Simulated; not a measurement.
# Hs in [Rn] 5f14 6d6 7s1 7d1: an all-electron calculation

What are the levels of neutral hassium, how large are its shells, and how does its energy divide?

Program: a radial shooting solver on a logarithmic mesh, Libxc functionals. Level of theory: scalar-relativistic Kohn-Sham, r2SCAN, spin-unpolarised, spherical densities, finite nucleus. These are calculated values, not measurements, unless marked.

### Step 1. What is computed

- element: hassium (Z = 108)
- charge: 0
- electrons: 108
- configuration: [Rn] 5f14 6d6 7s1 7d1
- nuclear rms radius: 5.9666 fm

Outer shells as boxes (Hund's rule):

Hs
```
[Rn] core
5f [↑↓][↑↓][↑↓][↑↓][↑↓][↑↓][↑↓]
6d [↑↓][↑ ][↑ ][↑ ][↑ ]
7s [↑ ]
7d [↑ ][  ][  ][  ][  ]
```

In the logs a row gives level, spin channel, occupation and eigenvalue; Etot, Ekin, Encl (electron-nucleus), Eh (Hartree) and Exc are energies, all in hartree; err is the last residual, it the number of iterations.

### Step 2. Self-consistent calculation

The run's settings:

```text
Z 108
configuration [Rn] 5f14 6d6 7s1 7d1
relativity scalar-relativistic
functional r2scan,r2scan
spin unpolarised
nucleus finite rms 5.9666 fm
c 137.035999084
```

Launch:

```bash
> python run_ks.py task.json out
```

All runs below come from this command, one after another.

The log of the run:

```text
1s      1   2.0000       -6405.65442283
2s      1   2.0000       -1282.59669293
2p      1   6.0000        -988.14054143
3s      1   2.0000        -340.86037653
3p      1   6.0000        -261.65654760
3d      1  10.0000        -209.59792662
4s      1   2.0000         -95.61830733
4p      1   6.0000         -69.89495903
4d      1  10.0000         -49.97348706
4f      1  14.0000         -30.93923587
5s      1   2.0000         -23.88469399
5p      1   6.0000         -15.49219302
5d      1  10.0000          -8.36831815
5f      1  14.0000          -1.80765619
6s      1   2.0000          -4.10808084
6p      1   6.0000          -1.97926467
6d      1   6.0000          -0.38069742
7s      1   1.0000          -0.45046272
7d      1   1.0000          -0.02351112
Etot -42530.146917189806
Ekin 54627.76862533626
Encl -111838.59001299489
Eh 15316.529104603816
Exc -635.8546341350032
err 3.224279819393745e-07
it 13
```

Residual by iteration: 1.6e+01, 8.8e+00, 1.8e+00, 2.5e-01, 1.1e-02, 4.8e-03, 8.2e-04, 3.9e-04, 5.2e-05, 3.6e-05, 1.7e-05, 3.2e-07, 3.2e-07.

### Step 3. Shells

From the orbitals of this run (lengths in bohr):

| level | occupation | energy (eV) | <r> | outermost maximum (interpolated) | 90 % within | nodes |
| --- | --- | --- | --- | --- | --- | --- |
| 1s | 2 | -174307 | 0.01051 | 0.00580 | 0.0199 | 0 |
| 2s | 2 | -34901 | 0.04407 | 0.0368 | 0.0696 | 1 |
| 2p | 6 | -26889 | 0.04358 | 0.0335 | 0.0717 | 0 |
| 3s | 2 | -9275.3 | 0.1146 | 0.106 | 0.169 | 2 |
| 3p | 6 | -7120.0 | 0.1231 | 0.113 | 0.185 | 1 |
| 3d | 10 | -5703.5 | 0.1133 | 0.0936 | 0.175 | 0 |
| 4s | 2 | -2601.9 | 0.2448 | 0.235 | 0.350 | 3 |
| 4p | 6 | -1901.9 | 0.2716 | 0.259 | 0.391 | 2 |
| 4d | 10 | -1359.8 | 0.2806 | 0.262 | 0.413 | 1 |
| 4f | 14 | -841.90 | 0.2679 | 0.222 | 0.408 | 0 |
| 5s | 2 | -649.94 | 0.4891 | 0.472 | 0.688 | 4 |
| 5p | 6 | -421.56 | 0.5609 | 0.535 | 0.794 | 3 |
| 5d | 10 | -227.71 | 0.6370 | 0.590 | 0.919 | 2 |
| 6s | 2 | -111.79 | 1.029 | 0.956 | 1.46 | 5 |
| 6p | 6 | -53.859 | 1.296 | 1.16 | 1.86 | 4 |
| 5f | 14 | -49.189 | 0.8009 | 0.668 | 1.23 | 1 |
| 7s | 1 | -12.258 | 2.642 | 2.30 | 3.83 | 6 |
| 6d | 6 | -10.359 | 1.987 | 1.58 | 3.04 | 3 |
| 7d | 1 | -0.640 | 11.15 | 9.87 | 16.5 | 4 |

The radial density on a logarithmic grid:

| r (bohr) | 4πr²ρ (e/bohr) |
| --- | --- |
| 0.000466 | 23.22 |
| 0.000796 | 42.76 |
| 0.00136 | 73.85 |
| 0.00232 | 115.9 |
| 0.00397 | 155.7 |
| 0.00679 | 165.4 |
| 0.0116 | 143.2 |
| 0.0198 | 169.7 |
| 0.0339 | 223.5 |
| 0.0579 | 176.7 |
| 0.0990 | 221.1 |
| 0.171 | 148.8 |
| 0.292 | 130.6 |
| 0.498 | 67.74 |
| 0.852 | 35.66 |
| 1.46 | 11.90 |
| 2.49 | 2.661 |
| 4.25 | 0.2441 |
| 7.27 | 0.08313 |
| 12.4 | 0.08520 |

Electron localisation function: r (bohr), ELF and a bar.

```
 0.000466  1.00 ##############################
 0.000796  1.00 ##############################
  0.00136  1.00 ##############################
  0.00232  1.00 ##############################
  0.00397  0.99 ##############################
  0.00679  0.91 ###########################
   0.0116  0.43 #############
   0.0198  0.48 ##############
   0.0339  0.75 ######################
   0.0579  0.35 ##########
   0.0990  0.70 #####################
    0.171  0.36 ###########
    0.292  0.63 ###################
    0.498  0.56 #################
    0.852  0.46 ##############
     1.46  0.51 ###############
     2.49  0.30 #########
     4.25  0.03 #
     7.27  0.01 
     12.4  0.03 #
```

Radial Coulomb (F) and exchange (G) integrals, eV:

| integral | shells | value |
| --- | --- | --- |
| F0 | 7d, 7d | 2.201 |
| F2 | 7d, 7d | 1.178 |
| F4 | 7d, 7d | 0.775 |
| F0 | 7d, 6d | 2.839 |
| F2 | 7d, 6d | 0.245 |
| F4 | 7d, 6d | 0.071 |
| G0 | 7d, 6d | 0.038 |
| G2 | 7d, 6d | 0.045 |
| G4 | 7d, 6d | 0.035 |
| F0 | 7d, 7s | 2.820 |

X-ray form factor f at sin θ/λ (1/Å): 0.05: 105.77, 0.15: 97.75, 0.25: 87.55, 0.4: 73.82, 0.6: 59.84, 1: 42.67, 1.5: 31.16.

### Step 4. What came out

| quantity | value |
| --- | --- |
| total energy | -42530.1469 hartree |
| exchange-correlation share of it | 1.50 % |
| −T/E | 1.2844 |
| highest occupied level | 7d, -0.640 eV |
| most extended occupied level | 7d, <r> = 11.2 bohr |
| radius at density 0.001 e/bohr³ | 4.29 bohr |
| maxima of the radial density | 6 |

**Reading.** 7 principal shells are occupied and 6 maxima appear in the radial density; where shells overlap, one shows as a shoulder or not at all. Relativity lifts −T/E to 1.284. This is not the tabulated ground configuration, so its levels and sizes aren't those of the ground state, and no measured value stands beside it.

Cost: the run behind this took 0.26 s (wall time) on one thread (processor not recorded).
